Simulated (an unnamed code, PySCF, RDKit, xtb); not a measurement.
# AlSiH5O2: a search for the lowest isomer, part 2 of 3

Task: start from the formula AlSiH5O2, draw up candidate structures, narrow them down in stages, and characterise the one that lies lowest at 298.15 K.

xtb, the unnamed code and PySCF; isolated molecules. The steps go on from the part before.

## Step 8: Vibrations and thermal terms

The lowest few in one piece go on as finalists. Harmonic vibrations at B3LYP-D3(BJ)/def2-SVP test each finalist and give the zero-point energy and the thermal terms. The first, c762a:

Input file input.yaml:

```yaml
crystal:
  periodic: [false, false, false]
  atoms:
    - {symbol: Al, position_ang: [-0.276062, -1.475952, 0.858765]}
    - {symbol: O, position_ang: [0.209327, -1.185595, 2.459003]}
    - {symbol: O, position_ang: [-1.812042, -1.008943, 0.304524]}
    - {symbol: Si, position_ang: [-3.297078, -0.580340, -0.268183]}
    - {symbol: H, position_ang: [-0.296805, -0.761722, 3.157302]}
    - {symbol: H, position_ang: [0.746843, -2.190072, -0.083745]}
    - {symbol: H, position_ang: [-4.193634, -0.183704, 0.858533]}
    - {symbol: H, position_ang: [-3.177295, 0.574485, -1.206146]}
    - {symbol: H, position_ang: [-3.927031, -1.723403, -0.992239]}
basis:
  gaussian: {orbitals: def2-SVP}
total_charge: 0
hamiltonian: {xc: {name: B3LYP}, dispersion: d3bj}
scf: {lower_state_search: "off"}
phonons: {}
```

Run with:

```bash
$ dft run input.yaml --threads 1 --pin off --max-ram 2610MiB --events-out events.jsonl --progress --plain --runs-dir runs
```

Standard output, cut to the lines that bear on the results:

```text
Warning: RAYON_NUM_THREADS=1 ignored (pool sized by the plan → 1); use --threads N
Functional definition: B3LYP
  name "B3LYP"
[...]
891 factors; integrals over basis functions are off by at most 3.5e-4 eV
[...]
mean field -18647.24740301 eV, -685.2737025025 hartree, gradient 4.1e-6 eV, S^2 0.000000; 0 other end points of the search recorded, 0 dependent functions left out
[...]
Atom 7 at    -3.177295     0.574485    -1.206146 Å, force    -0.000023     0.000004    -0.000011 eV/Å
Atom 8 at    -3.927031    -1.723403    -0.992239 Å, force    -0.000042     0.000020     0.000073 eV/Å
Dipole moment:    -0.167044     0.110768     0.137603 e Å
Vibrations: 9.19 48.39 87.68 244.36 378.19 501.31 510.78 574.64 706.57 741.81 744.49 885.98 960.41 962.02 1013.58 1134.45 2020.94 2211.20 2216.17 2222.78 3928.69 cm⁻¹, zero-point energy 1.370251 eV
Checks for a lower state left out: stability, starts, cluster_reference, orbital_swaps, neighbouring_geometries, increment
```

Wall time 3.2 min (1 thread of Arm Neoverse N1, shared host).

## Step 9: c699a is a saddle point: moving off it

The lowest mode of c699a is imaginary, 74i cm⁻¹. The structure is pushed 0.25 Å along it and relaxed again.

Input file input.yaml:

```yaml
basis:
  gaussian: {orbitals: def2-SVP}
crystal:
  periodic: [false, false, false]
  atoms:
    - {symbol: Al, position_ang: [1.454527, 0.014162, 2.576873]}
    - {symbol: O, position_ang: [0.563689, -1.517811, 2.245892]}
    - {symbol: O, position_ang: [0.035692, 0.611905, 1.247427]}
    - {symbol: Si, position_ang: [-0.528867, -1.051264, 1.139712]}
    - {symbol: H, position_ang: [1.159278, 0.716216, 3.963100]}
    - {symbol: H, position_ang: [2.848568, 0.184635, 1.836952]}
    - {symbol: H, position_ang: [-0.066696, 1.341875, 0.557564]}
    - {symbol: H, position_ang: [-0.362472, -1.518873, -0.258650]}
    - {symbol: H, position_ang: [-1.964698, -1.099401, 1.533249]}
hamiltonian: {xc: {name: B3LYP}, dispersion: d3bj}
scf: {lower_state_search: off}
relax: {f_tol: 0.003}
```

Run with:

```bash
$ dft run input.yaml --threads 1 --pin off --max-ram 2610MiB --events-out events.jsonl --progress --plain --runs-dir runs
```

Standard output, cut to the lines that bear on the results:

```text
Warning: RAYON_NUM_THREADS=1 ignored (pool sized by the plan → 1); use --threads N
[...]
[... 2 set-up lines as earlier in the session ...]
[...]
888 factors; integrals over basis functions are off by at most 4.7e-4 eV
[...]
mean field -18646.89859215 eV, -685.2608839396 hartree, gradient 2.7e-6 eV, S^2 0.000000; 0 other end points of the search recorded, 0 dependent functions left out
[...]
Atom 5 at     2.847919     0.185515     1.829618 Å, force    -0.000220    -0.000045     0.000056 eV/Å
Atom 6 at    -0.058930     1.322721     0.584497 Å, force    -0.000824     0.001007     0.000266 eV/Å
Atom 7 at    -0.354225    -1.516658    -0.257866 Å, force     0.000433    -0.000613    -0.000471 eV/Å
Atom 8 at    -1.963208    -1.100188     1.530790 Å, force    -0.000010     0.000170     0.000160 eV/Å
Dipole moment:    -0.489375     0.309226    -0.633608 e Å
Checks for a lower state left out: stability, starts, cluster_reference, orbital_swaps, neighbouring_geometries, increment
```

It took 27 s on 1 thread of Arm Neoverse N1, shared host.

The energy changes by -0.01 kcal/mol.

## Step 10: Thermal terms of the finalists

At 298.15 K and 1 atm, ideal gas, rigid rotor and harmonic oscillator:

```
label                   SMILES     spin  point group  lowest mode (cm⁻¹)  zero-point (kcal/mol)  G − E (kcal/mol)
c762a       [OH][AlH][O][SiH3]  singlet           C1                   9                   31.6              10.0
c699a  [O]1[AlH2][OH][SiH2]1 ‡  singlet           C1                 112                   31.8              13.0
c482a         O[SiH2][O][AlH2]  singlet           C1                  34                   31.3              10.6
```

Chiral structures get −RT ln 2 for their mirror image.

‡ marks the bonded skeleton alone, with all bonds drawn single: no Lewis structure was assigned that passes a check against the bond lengths.

## Step 11: Last filter: a higher level

Single points at CCSD(T)/def2-SVP + MP2/def2-TZVPP - MP2/def2-SVP on the refined geometries decide the order.

c762a, CCSD(T)/def2-SVP:

Input file input.yaml:

```yaml
crystal:
  periodic: [false, false, false]
  atoms:
    - {symbol: Al, position_ang: [-0.276062, -1.475952, 0.858765]}
    - {symbol: O, position_ang: [0.209327, -1.185595, 2.459003]}
    - {symbol: O, position_ang: [-1.812042, -1.008943, 0.304524]}
    - {symbol: Si, position_ang: [-3.297078, -0.580340, -0.268183]}
    - {symbol: H, position_ang: [-0.296805, -0.761722, 3.157302]}
    - {symbol: H, position_ang: [0.746843, -2.190072, -0.083745]}
    - {symbol: H, position_ang: [-4.193634, -0.183704, 0.858533]}
    - {symbol: H, position_ang: [-3.177295, 0.574485, -1.206146]}
    - {symbol: H, position_ang: [-3.927031, -1.723403, -0.992239]}
basis:
  gaussian:
    orbitals: def2-SVP
total_charge: 0
correlation:
  method: ccsd_t
  frozen_orbitals: {Si: 5, O: 1, H: 0, Al: 5}
```

Run with:

```bash
$ dft run input.yaml --threads 1 --pin off --max-ram 2610MiB --events-out events.jsonl --progress --plain --runs-dir runs
```

Standard output, cut to the lines that bear on the results:

```text
Warning: RAYON_NUM_THREADS=1 ignored (pool sized by the plan → 1); use --threads N
Functional definition: HF
  name "HF"
[...]
836 factors; integrals over basis functions are off by at most 1.2e-3 eV
[...]
mean field -18595.01722657 eV, -683.3542789209 hartree, gradient 2.5e-6 eV, S^2 0.000000; 0 other end points of the search recorded, 0 dependent functions left out
12 core orbitals not correlated: weight in the atoms' cores, before any rotation towards them, 1.000 or more for the frozen orbitals, at most 0.000 for the correlated occupied ones
reference -18595.01722657 eV, -683.3542789209 hartree; 12, 12 occupied and 65, 65 virtual orbitals, 836 factors
second order -14.52033098 eV of doubles, -0.00000000 eV of singles
cycle   1  -14.98748259 eV  change   -4.7e-1 eV  update   9.9e-2
[...]
cycle   9  -15.51996849 eV  change   -1.1e-5 eV  update   1.4e-5
perturbative correction -0.30626818 eV, -0.0112551481 hartree
Total energy: -18610.84346324 eV, -683.9358823911 hartree
```

It took 11 s on 1 thread of Arm Neoverse N1, shared host.

## Step 12: c762a at MP2/def2-TZVPP

Edit input.yaml of step 11 so:

```diff
@@ -13,7 +13,3 @@
 basis:
-  gaussian:
-    orbitals: def2-SVP
-total_charge: 0
-correlation:
-  method: ccsd_t
-  frozen_orbitals: {Si: 5, O: 1, H: 0, Al: 5}
+  gaussian: {orbitals: def2-TZVPP}
+correlation: {method: mp2, frozen_orbitals: {Si: 5, O: 1, H: 0, Al: 5}}
```

Run with:

```bash
$ dft run input.yaml --threads 1 --pin off --max-ram 2610MiB --events-out events.jsonl --progress --plain --runs-dir runs
```

Standard output, cut to the lines that bear on the results:

```text
Warning: RAYON_NUM_THREADS=1 ignored (pool sized by the plan → 1); use --threads N
[... 2 set-up lines as earlier in the session ...]
[...]
1278 factors; integrals over basis functions are off by at most 8.1e-4 eV
[...]
mean field -18605.59806997 eV, -683.7431177441 hartree, gradient 3.3e-6 eV, S^2 0.000000; 0 other end points of the search recorded, 0 dependent functions left out
12 core orbitals not correlated: weight in the atoms' cores, before any rotation towards them, 1.000 or more for the frozen orbitals, at most 0.000 for the correlated occupied ones
reference -18605.59806997 eV, -683.7431177441 hartree; 12, 12 occupied and 192, 192 virtual orbitals, 1278 factors
second order -18.56446706 eV of doubles, -0.00000000 eV of singles
Total energy: -18624.16253703 eV, -684.4253493250 hartree
```

Run time: 11 s. Hardware: 1 thread of Arm Neoverse N1, shared host.

## Step 13: c699a at CCSD(T)/def2-SVP

Input file input.yaml:

```yaml
crystal:
  periodic: [false, false, false]
  atoms:
    - {symbol: Al, position_ang: [1.456751, 0.016848, 2.572243]}
    - {symbol: O, position_ang: [0.554677, -1.516778, 2.247804]}
    - {symbol: O, position_ang: [0.031356, 0.615737, 1.235696]}
    - {symbol: Si, position_ang: [-0.532457, -1.044889, 1.140431]}
    - {symbol: H, position_ang: [1.157139, 0.719135, 3.958907]}
    - {symbol: H, position_ang: [2.847919, 0.185515, 1.829618]}
    - {symbol: H, position_ang: [-0.058930, 1.322721, 0.584497]}
    - {symbol: H, position_ang: [-0.354225, -1.516658, -0.257866]}
    - {symbol: H, position_ang: [-1.963208, -1.100188, 1.530790]}
basis:
  gaussian: {orbitals: def2-SVP}
correlation: {method: ccsd_t, frozen_orbitals: {Si: 5, O: 1, H: 0, Al: 5}}
```

Run with:

```bash
$ dft run input.yaml --threads 1 --pin off --max-ram 2610MiB --events-out events.jsonl --progress --plain --runs-dir runs
```

Standard output, cut to the lines that bear on the results:

```text
Warning: RAYON_NUM_THREADS=1 ignored (pool sized by the plan → 1); use --threads N
[... 2 set-up lines as earlier in the session ...]
[...]
835 factors; integrals over basis functions are off by at most 1.1e-3 eV
[...]
mean field -18594.66488500 eV, -683.3413306073 hartree, gradient 9.6e-7 eV, S^2 0.000000; 0 other end points of the search recorded, 0 dependent functions left out
12 core orbitals not correlated: weight in the atoms' cores, before any rotation towards them, 1.000 or more for the frozen orbitals, at most 0.000 for the correlated occupied ones
reference -18594.66488500 eV, -683.3413306073 hartree; 12, 12 occupied and 65, 65 virtual orbitals, 835 factors
second order -14.66403825 eV of doubles, -0.00000000 eV of singles
cycle   1  -15.09925519 eV  change   -4.4e-1 eV  update   9.7e-2
[...]
cycle   9  -15.63753005 eV  change   -8.3e-6 eV  update   1.8e-5
perturbative correction -0.33425851 eV, -0.0122837738 hartree
Total energy: -18610.63667356 eV, -683.9282830109 hartree
```

Run time: 11 s. Hardware: 1 thread of Arm Neoverse N1, shared host.

## Step 14: Putting it together

Energies in kcal/mol from c762a; G adds the thermal terms to the CCSD(T)/def2-SVP + MP2/def2-TZVPP - MP2/def2-SVP energy. The columns left of the relaxed level are at the tight-binding geometries.

```
label                   SMILES     spin  GFN2-xTB  HF/STO-3G  r2SCAN-D4/def2-SVP  B3LYP-D3(BJ)/def2-SVP  HF/def2-SVP  MP2/def2-SVP  CCSD(T)/def2-SVP + MP2/def2-TZVPP - MP2/def2-SVP    G  share at equilibrium     T1
c762a       [OH][AlH][O][SiH3]  singlet       0.0        0.0                 0.0                    0.0          0.0           0.0                                               0.0  0.0               100.0 %  0.014
c482a         O[SiH2][O][AlH2]  singlet      10.3       -2.2                 7.8                    9.6          9.0          10.1                                               8.2  8.9               < 0.1 %  0.013
c699a  [O]1[AlH2][OH][SiH2]1 ‡  singlet      13.1      -28.5                 2.2                    5.6          8.1           4.8                                               6.2  9.2               < 0.1 %  0.012
```

‡ marks the bonded skeleton alone, with all bonds drawn single: no Lewis structure was assigned that passes a check against the bond lengths.

Lowest found: c762a, `[OH][AlH][O][SiH3]`, a singlet of point group C1. Bond lengths: Al1–O2 1.697 Å, Al1–O3 1.698 Å, O3–Si4 1.648 Å, O2–H5 0.961 Å, Al1–H6 1.564 Å, Si4–H7 1.494 Å, Si4–H8 1.493 Å, Si4–H9 1.493 Å. Some angles: O2–Al1–O3 121.3°, Al1–O3–Si4 178.5°, Al1–O2–H5 127.6°, O2–Al1–H6 117.3°, O3–Al1–H6 121.4°, O3–Si4–H7 110.4°, O3–Si4–H8 110.3°, O3–Si4–H9 110.5°, H7–Si4–H8 108.5°, H7–Si4–H9 108.4°.

```xyz
9

Al   -0.2761   -1.4760    0.8588
O     0.2093   -1.1856    2.4590
O    -1.8120   -1.0089    0.3045
Si   -3.2971   -0.5803   -0.2682
H    -0.2968   -0.7617    3.1573
H     0.7468   -2.1901   -0.0837
H    -4.1936   -0.1837    0.8585
H    -3.1773    0.5745   -1.2061
H    -3.9270   -1.7234   -0.9922
```

## Step 15: Density, orbitals and dipole (PBE0/def2-TZVPD)

Input file input.yaml:

```yaml
crystal:
  periodic: [false, false, false]
  atoms:
    - symbol: Al
      position_ang: [-0.276062, -1.475952, 0.858765]
    - symbol: O
      position_ang: [0.209327, -1.185595, 2.459003]
    - symbol: O
      position_ang: [-1.812042, -1.008943, 0.304524]
    - symbol: Si
      position_ang: [-3.297078, -0.580340, -0.268183]
    - symbol: H
      position_ang: [-0.296805, -0.761722, 3.157302]
    - symbol: H
      position_ang: [0.746843, -2.190072, -0.083745]
    - symbol: H
      position_ang: [-4.193634, -0.183704, 0.858533]
    - symbol: H
      position_ang: [-3.177295, 0.574485, -1.206146]
    - symbol: H
      position_ang: [-3.927031, -1.723403, -0.992239]
basis:
  gaussian:
    orbitals: def2-TZVPD
hamiltonian:
  xc: pbe0
output: {forces: true, orbitals: {seedname: orbitals}}
```

Run with:

```bash
$ dft run input.yaml --threads 1 --pin off --max-ram 2610MiB --events-out events.jsonl --progress --plain --runs-dir runs
```

Standard output, cut to the lines that bear on the results:

```text
Warning: RAYON_NUM_THREADS=1 ignored (pool sized by the plan → 1); use --threads N
Functional definition: PBE0
  name "PBE0"
[...]
1213 factors; their error is unknown
[...]
mean field -18645.43974295 eV, -685.2072722205 hartree, gradient 2.2e-5 eV, S^2 0.000000; 0 other end points of the search recorded, 0 dependent functions left out
[...]
reference -18645.43978554 eV, -685.2072737856 hartree; 24, 24 occupied and 187, 187 virtual orbitals, 1213 factors
[...]
Atom 4 at    -0.296805    -0.761722     3.157302 Å, force     0.116139    -0.135390    -0.283996 eV/Å
Atom 5 at     0.746843    -2.190072    -0.083745 Å, force     0.001241    -0.006968    -0.022165 eV/Å
Atom 6 at    -4.193634    -0.183704     0.858533 Å, force     0.088018    -0.034036    -0.064534 eV/Å
Atom 7 at    -3.177295     0.574485    -1.206146 Å, force     0.026294    -0.085347     0.069692 eV/Å
Atom 8 at    -3.927031    -1.723403    -0.992239 Å, force     0.073800     0.064169     0.054885 eV/Å
Dipole moment:    -0.136854     0.082324     0.082362 e Å
```

Run time: 20 s. Hardware: 1 thread of Arm Neoverse N1, shared host; peak memory 0.49 GiB.

## Step 16: Frequencies after a tight-binding relaxation (GFN2-xTB)

Input file start.xyz:

```xyz
9
c762a
Al    -0.276062    -1.475952     0.858765
O      0.209327    -1.185595     2.459003
O     -1.812042    -1.008943     0.304524
Si    -3.297078    -0.580340    -0.268183
H     -0.296805    -0.761722     3.157302
H      0.746843    -2.190072    -0.083745
H     -4.193634    -0.183704     0.858533
H     -3.177295     0.574485    -1.206146
H     -3.927031    -1.723403    -0.992239
```

Run with:

```bash
$ xtb start.xyz --gfn 2 --ohess tight
```

Standard output, cut to the lines that bear on the results:

```text
[...]
         ::                     SUMMARY                     ::
         :::::::::::::::::::::::::::::::::::::::::::::::::::::
         :: total energy             -13.678295784380 Eh    ::
         :: gradient norm              0.000416041188 Eh/a0 ::
         :: HOMO-LUMO gap              4.991050255745 eV    ::
         ::.................................................::
         :: SCC energy               -13.778644391157 Eh    ::
         :: -> isotropic ES            0.089661818546 Eh    ::
         :: -> anisotropic ES          0.006436347693 Eh    ::
         :: -> anisotropic XC         -0.004898649630 Eh    ::
         :: -> dispersion             -0.004305513351 Eh    ::
         :: repulsion energy           0.100348606777 Eh    ::
         :: add. restraining           0.000000000000 Eh    ::
         :: total charge              -0.000000000000 e     ::
         :::::::::::::::::::::::::::::::::::::::::::::::::::::
[...]
          | TOTAL ENERGY              -13.678295784380 Eh   |
          | TOTAL ENTHALPY            -13.622120802529 Eh   |
          | TOTAL FREE ENERGY         -13.661877761576 Eh   |
          | GRADIENT NORM               0.000416045881 Eh/α |
[...]
```

(Part 2 of 3 ends here.)
